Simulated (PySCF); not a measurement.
# C3LuN3S3 (Lu(NCS)3): the cost of one run

Computed with PySCF 2.14.0. Level: B3LYP, Lu lcecp-1-SVP with ECP60, N def2-SVP, C def2-SVP, S def2-SVP; scalar-relativistic core potentials, no spin–orbit coupling.

2 further runs of the same task are left out: 2 for a known fault of the program.

**1. The starting structure**

10 atoms, charge 0, spin multiplicity 1.

Bond lengths: Lu1–N2 2.274 Å, Lu1–N5 2.274 Å, Lu1–N8 2.274 Å, N2–C3 1.190 Å, C3–S4 1.610 Å, N5–C6 1.190 Å, C6–S7 1.610 Å, N8–C9 1.190 Å, C9–S10 1.610 Å. Angles: N2–Lu1–N5 120.0°, N2–Lu1–N8 120.0°, N5–Lu1–N8 120.0°, Lu1–N2–C3 180.0°, N2–C3–S4 180.0°, Lu1–N5–C6 180.0°, N5–C6–S7 180.0°, Lu1–N8–C9 180.0°, N8–C9–S10 180.0°.

Geometry (Å):

```
Lu    0.00000    0.00000    0.00000
N     2.27380    0.00000    0.00000
C     3.46380    0.00000    0.00000
S     5.07380    0.00000    0.00000
N    -1.13690    1.96920    0.00000
C    -1.73190    2.99980    0.00000
S    -2.53690    4.39410    0.00000
N    -1.13690   -1.96920    0.00000
C    -1.73190   -2.99980    0.00000
S    -2.53690   -4.39410    0.00000
```

Formal oxidation states: Lu +3. Each metal's 14 4f electrons lie in its core potential, so multiplicities, spins and levels count the valence alone.

**2. SCF at the start, singlet**

Input file run.py (the lines that set the calculation):

```python
mol = gto.M(atom='''
Lu     0.00000     0.00000     0.00000
N      2.27380     0.00000     0.00000
C      3.46380     0.00000     0.00000
S      5.07380     0.00000     0.00000
N     -1.13690     1.96920     0.00000
C     -1.73190     2.99980     0.00000
S     -2.53690     4.39410     0.00000
N     -1.13690    -1.96920     0.00000
C     -1.73190    -2.99980     0.00000
S     -2.53690    -4.39410     0.00000''',
    basis={'Lu': 'lcecp-1-SVP', 'N': 'def2-SVP', 'C': 'def2-SVP', 'S': 'def2-SVP'},
    ecp={'Lu': 'lcecp-1-SVP'},
    charge=0, spin=0)
mf = dft.RKS(mol, xc='B3LYP')
mf.grids.atom_grid = (50, 194)  # f atoms: unpruned, at least (60, 302)
mf = mf.density_fit()  # fitting sets: Lu AutoAux, N def2-universal-JKFIT, C def2-universal-JKFIT, S def2-universal-JKFIT
mf.conv_tol = 1e-08; mf.max_cycle = 55
mf.kernel(dm0)  # dm0: free metal ions and neutral atoms
```

The run is started by

```bash
> OMP_NUM_THREADS=4 python run.py
```

What time and memory should one allow on 4 threads of Intel Xeon 6975P-C (Granite Rapids), shared host?

About 8.3 s, with a peak of 0.95 GiB.
